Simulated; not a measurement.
**Alloy of InAs and InSb (36 of 64 As sites exchanged), 128 atoms**

Wanted: the relaxed alloy cell and its gap (PBEsol).

All numbers are computed with an electronic-structure code (PAW, plane waves).

**1. The starting cell**

128 atoms (64 In, 36 Sb, 28 As); a = 17.903 Å, b = 17.903 Å, c = 17.903 Å, α = 60.00°, β = 60.00°, γ = 60.00°. All atoms were shaken off their sites by about 0.02 Å along each axis; atoms next to an added one may be pushed further to make room.

Plan of the steps: (2) PBEsol cell relaxation at the single k point (½, ½, ½), on 1 × NVIDIA GB200 with 8 threads of Arm Neoverse-V2.

**2. PBEsol relaxation of the cell and the positions**

Contents of in.yaml:

```yaml
crystal:
  lattice:
    - [0.000000, 12.659352, 12.659352]
    - [12.659352, 0.000000, 12.659352]
    - [12.659352, 12.659352, 0.000000]
  atoms:
    - { symbol: In, position: [0.002157, 0.000314, 0.999888] }
    - { symbol: In, position: [0.501519, 0.999283, 0.998990] }
    - { symbol: In, position: [0.001541, 0.498414, 0.998083] }
    - { symbol: In, position: [0.000187, 0.001405, 0.499974] }
    - { symbol: In, position: [0.250283, 0.249774, 0.251515] }
    - { symbol: In, position: [0.500793, 0.499631, 0.000094] }
    - { symbol: In, position: [0.500719, 0.999728, 0.498360] }
    - { symbol: In, position: [0.751279, 0.251414, 0.249749] }
    - { symbol: In, position: [0.001748, 0.498632, 0.500868] }
    - { symbol: In, position: [0.252926, 0.750781, 0.249090] }
    - { symbol: In, position: [0.249319, 0.251180, 0.751044] }
    - { symbol: In, position: [0.501549, 0.500349, 0.498761] }
    - { symbol: In, position: [0.749676, 0.749812, 0.249751] }
    - { symbol: In, position: [0.750862, 0.247435, 0.750295] }
    - { symbol: In, position: [0.248080, 0.749291, 0.749633] }
    - { symbol: In, position: [0.749814, 0.750190, 0.750336] }
    - { symbol: In, position: [0.999899, 0.999958, 0.251128] }
    - { symbol: In, position: [0.250258, 0.245558, 0.003719] }
    - { symbol: In, position: [0.500305, 0.999046, 0.251314] }
    - { symbol: In, position: [0.751576, 0.249305, 0.999922] }
    - { symbol: In, position: [0.000376, 0.498544, 0.249365] }
    - { symbol: In, position: [0.248422, 0.750729, 0.999536] }
    - { symbol: In, position: [0.999151, 0.002549, 0.747719] }
    - { symbol: In, position: [0.251772, 0.249854, 0.498145] }
    - { symbol: In, position: [0.498812, 0.499513, 0.252446] }
    - { symbol: In, position: [0.747987, 0.750137, 0.999413] }
    - { symbol: In, position: [0.499537, 0.000739, 0.749688] }
    - { symbol: In, position: [0.748575, 0.250634, 0.501040] }
    - { symbol: In, position: [0.002389, 0.498999, 0.748124] }
    - { symbol: In, position: [0.248712, 0.750176, 0.501053] }
    - { symbol: In, position: [0.500704, 0.498221, 0.751110] }
    - { symbol: In, position: [0.752584, 0.745496, 0.500397] }
    - { symbol: In, position: [0.999461, 0.251325, 0.999587] }
    - { symbol: In, position: [0.250881, 0.998741, 0.251700] }
    - { symbol: In, position: [0.499293, 0.249549, 0.999215] }
    - { symbol: In, position: [0.748729, 0.000018, 0.250800] }
    - { symbol: In, position: [0.000467, 0.747229, 0.000478] }
    - { symbol: In, position: [0.000989, 0.249659, 0.499732] }
    - { symbol: In, position: [0.249683, 0.500721, 0.251460] }
    - { symbol: In, position: [0.499029, 0.750117, 0.002871] }
    - { symbol: In, position: [0.249220, 0.002207, 0.752798] }
    - { symbol: In, position: [0.498737, 0.249091, 0.501314] }
    - { symbol: In, position: [0.751415, 0.498455, 0.250545] }
    - { symbol: In, position: [0.748750, 0.000813, 0.750802] }
    - { symbol: In, position: [0.998509, 0.751077, 0.502326] }
    - { symbol: In, position: [0.251493, 0.500984, 0.748373] }
    - { symbol: In, position: [0.499469, 0.749901, 0.500718] }
    - { symbol: In, position: [0.749360, 0.498932, 0.750531] }
    - { symbol: In, position: [0.251367, 0.998465, 0.999626] }
    - { symbol: In, position: [0.749888, 0.002998, 0.999055] }
    - { symbol: In, position: [0.998492, 0.249251, 0.251691] }
    - { symbol: In, position: [0.252332, 0.498425, 0.999489] }
    - { symbol: In, position: [0.252562, 0.999381, 0.497330] }
    - { symbol: In, position: [0.500526, 0.249330, 0.249571] }
    - { symbol: In, position: [0.748655, 0.501272, 0.998197] }
    - { symbol: In, position: [0.749914, 0.998821, 0.501676] }
    - { symbol: In, position: [0.001589, 0.749483, 0.249005] }
    - { symbol: In, position: [0.001599, 0.249076, 0.750204] }
    - { symbol: In, position: [0.250272, 0.499373, 0.499061] }
    - { symbol: In, position: [0.498268, 0.750657, 0.250909] }
    - { symbol: In, position: [0.501264, 0.249258, 0.751857] }
    - { symbol: In, position: [0.748969, 0.500584, 0.501777] }
    - { symbol: In, position: [0.998490, 0.748614, 0.751806] }
    - { symbol: In, position: [0.498526, 0.749687, 0.751821] }
    - { symbol: Sb, position: [0.062836, 0.062024, 0.062289] }
    - { symbol: Sb, position: [0.061548, 0.561756, 0.063080] }
    - { symbol: Sb, position: [0.062122, 0.062131, 0.562486] }
    - { symbol: Sb, position: [0.813090, 0.313021, 0.312699] }
    - { symbol: Sb, position: [0.065619, 0.562237, 0.561198] }
    - { symbol: Sb, position: [0.312941, 0.811264, 0.312421] }
    - { symbol: Sb, position: [0.314156, 0.311157, 0.810822] }
    - { symbol: Sb, position: [0.563062, 0.564302, 0.561076] }
    - { symbol: Sb, position: [0.812679, 0.813251, 0.311520] }
    - { symbol: Sb, position: [0.813090, 0.311150, 0.810807] }
    - { symbol: Sb, position: [0.311438, 0.812909, 0.812266] }
    - { symbol: Sb, position: [0.062248, 0.064733, 0.311351] }
    - { symbol: Sb, position: [0.811925, 0.311683, 0.063277] }
    - { symbol: Sb, position: [0.063378, 0.062567, 0.812695] }
    - { symbol: Sb, position: [0.312423, 0.314064, 0.561996] }
    - { symbol: Sb, position: [0.563666, 0.563125, 0.312092] }
    - { symbol: Sb, position: [0.561881, 0.059610, 0.815935] }
    - { symbol: Sb, position: [0.813473, 0.313158, 0.561486] }
    - { symbol: Sb, position: [0.313704, 0.813383, 0.561469] }
    - { symbol: Sb, position: [0.313267, 0.063019, 0.312506] }
    - { symbol: Sb, position: [0.310076, 0.564495, 0.312678] }
    - { symbol: Sb, position: [0.563961, 0.809854, 0.063785] }
    - { symbol: Sb, position: [0.564205, 0.311131, 0.562737] }
    - { symbol: Sb, position: [0.813620, 0.560022, 0.312997] }
    - { symbol: Sb, position: [0.812546, 0.061319, 0.812772] }
    - { symbol: Sb, position: [0.313920, 0.560667, 0.813812] }
    - { symbol: Sb, position: [0.560509, 0.814290, 0.563308] }
    - { symbol: Sb, position: [0.312703, 0.061859, 0.063851] }
    - { symbol: Sb, position: [0.063275, 0.311081, 0.313436] }
    - { symbol: Sb, position: [0.314926, 0.563553, 0.059134] }
    - { symbol: Sb, position: [0.063614, 0.810830, 0.310868] }
    - { symbol: Sb, position: [0.063328, 0.311648, 0.812226] }
    - { symbol: Sb, position: [0.313396, 0.560504, 0.564499] }
    - { symbol: Sb, position: [0.812033, 0.563838, 0.561102] }
    - { symbol: Sb, position: [0.062735, 0.812973, 0.811018] }
    - { symbol: Sb, position: [0.564278, 0.811683, 0.811712] }
    - { symbol: As, position: [0.564033, 0.061267, 0.063151] }
    - { symbol: As, position: [0.313129, 0.313333, 0.314512] }
    - { symbol: As, position: [0.562772, 0.562458, 0.060592] }
    - { symbol: As, position: [0.561391, 0.062627, 0.563691] }
    - { symbol: As, position: [0.810592, 0.813428, 0.812855] }
    - { symbol: As, position: [0.313161, 0.312261, 0.062378] }
    - { symbol: As, position: [0.563103, 0.064864, 0.310840] }
    - { symbol: As, position: [0.062738, 0.563455, 0.311091] }
    - { symbol: As, position: [0.312662, 0.812380, 0.061453] }
    - { symbol: As, position: [0.810803, 0.813392, 0.062044] }
    - { symbol: As, position: [0.063669, 0.563214, 0.811055] }
    - { symbol: As, position: [0.562715, 0.561587, 0.812660] }
    - { symbol: As, position: [0.811541, 0.810979, 0.565538] }
    - { symbol: As, position: [0.063136, 0.313701, 0.061164] }
    - { symbol: As, position: [0.564354, 0.315309, 0.059265] }
    - { symbol: As, position: [0.811027, 0.061299, 0.312112] }
    - { symbol: As, position: [0.059704, 0.813007, 0.064532] }
    - { symbol: As, position: [0.062389, 0.314642, 0.558922] }
    - { symbol: As, position: [0.311238, 0.063562, 0.813692] }
    - { symbol: As, position: [0.061837, 0.812857, 0.562139] }
    - { symbol: As, position: [0.810449, 0.563055, 0.812299] }
    - { symbol: As, position: [0.816196, 0.062687, 0.060080] }
    - { symbol: As, position: [0.312724, 0.062062, 0.561635] }
    - { symbol: As, position: [0.563465, 0.313526, 0.311482] }
    - { symbol: As, position: [0.811144, 0.561744, 0.065131] }
    - { symbol: As, position: [0.813461, 0.060989, 0.562982] }
    - { symbol: As, position: [0.563020, 0.810963, 0.311566] }
    - { symbol: As, position: [0.565151, 0.311179, 0.811127] }
kpoints:
  mp_grid: { grid: [1, 1, 1], shift: [0.5, 0.5, 0.5] }
hamiltonian:
  xc: pbesol
scf:
  occupations: { method: fermi_dirac, width: 0.01 }
relax:
  f_tol: 0.03
  max_steps: 80
  escape_saddle: false
  adjacent_minimum: "off"
  cell: { fix: [shape] }
output:
  forces: true
  eigenvalues: true
  populations: true
```

Launch:

```sh
dft run in.yaml --threads 8 --pin off --max-ram 118750MiB --runs-dir r --events-out ev --progress --plain --backend cuda --devices 0, --max-vram 170GiB
```

The log of this run was not kept. Its report gave:

```
                           item             value
                    plane waves             79231
                       k points                 1
                          bands              1076
                      electrons              1792
SCF iterations of the last step                 5
               free energy (eV)      -719096.3548
        E at zero smearing (eV)      -719096.3548
              Fermi energy (eV)             7.463
           largest force (eV/Å)  0.035 on atom 65
                 pressure (GPa)              0.01
```

Run time: 11 s. Hardware: 1 × NVIDIA GB200 with 8 threads of Arm Neoverse-V2, shared host; peak host memory 3.4 GiB.

Step by step (solves on a freshly chosen basis count as rows, and their energies jump a little):

```
accepted step  energy change (eV)  largest force component (eV/Å)  SCF cycles  pressure (GPa)
            1               0.000                           1.292          10            0.47
            2              -4.232                           0.386           8           -0.55
            3              -4.805                           0.146           7            0.06
            4              -4.857                           0.026           7            0.01
            5              -4.857                           0.026           5            0.01
```

Largest shifts, less the median shift:

```
atom  shift (Å)      dx      dy      dz
In46      0.217   0.103  -0.110  -0.157
In25      0.216  -0.216  -0.010  -0.004
In44      0.213  -0.209   0.022  -0.036
 In8      0.205  -0.029  -0.030  -0.201
In28      0.202  -0.149   0.123  -0.060
 In1      0.199   0.041  -0.042  -0.190
In32      0.194   0.126   0.047   0.141
In17      0.189   0.066  -0.136  -0.114
```

|  | before | after | change |
| --- | --- | --- | --- |
| a (Å) | 17.903 | 17.898 | -0.03 % |
| b (Å) | 17.903 | 17.898 | -0.03 % |
| c (Å) | 17.903 | 17.898 | -0.03 % |
| volume (Å³/atom) | 31.700 | 31.673 | -0.08 % |

Bonds in the relaxed cell, counted within a distance cut:

```
 pair  count  mean (Å)  spread (Å)  least   most
As–In    112     2.664       0.015  2.625  2.698
In–Sb    144     2.803       0.016  2.756  2.852
```

Spacing of the frontier levels at the single k point (½, ½, ½): 0.61 eV (7.160 to 7.766 eV).

**3. Outcome**

```
             level        time  top filled to lowest empty (eV)
PBEsol, relaxation  11 s (GPU)                             0.61
```

| quantity | value |
| --- | --- |
| relaxation | 5 recorded steps, 4.86 eV gained |
| largest shift | 0.22 Å (In46 and others alike) |
| relaxed cell | a = 17.898 Å, b = 17.898 Å, c = 17.898 Å, α = 60.00°, β = 60.00°, γ = 60.00° |
| mean bonds | As–In 2.664, In–Sb 2.803 Å |

**Reading.** Relaxation gains 4.86 eV, with shifts up to 0.22 Å (In46 and others alike), while the volume changes by -0.1 %. Part of this undoes the random shake of the start. The mean lengths of the listed bonds run from As–In 2.66 Å to In–Sb 2.80 Å. No spin–orbit coupling is included; with elements this heavy it would shift the edges. With one k point the spacing samples only the states that fold onto it, so it can exceed the gap over the zone.
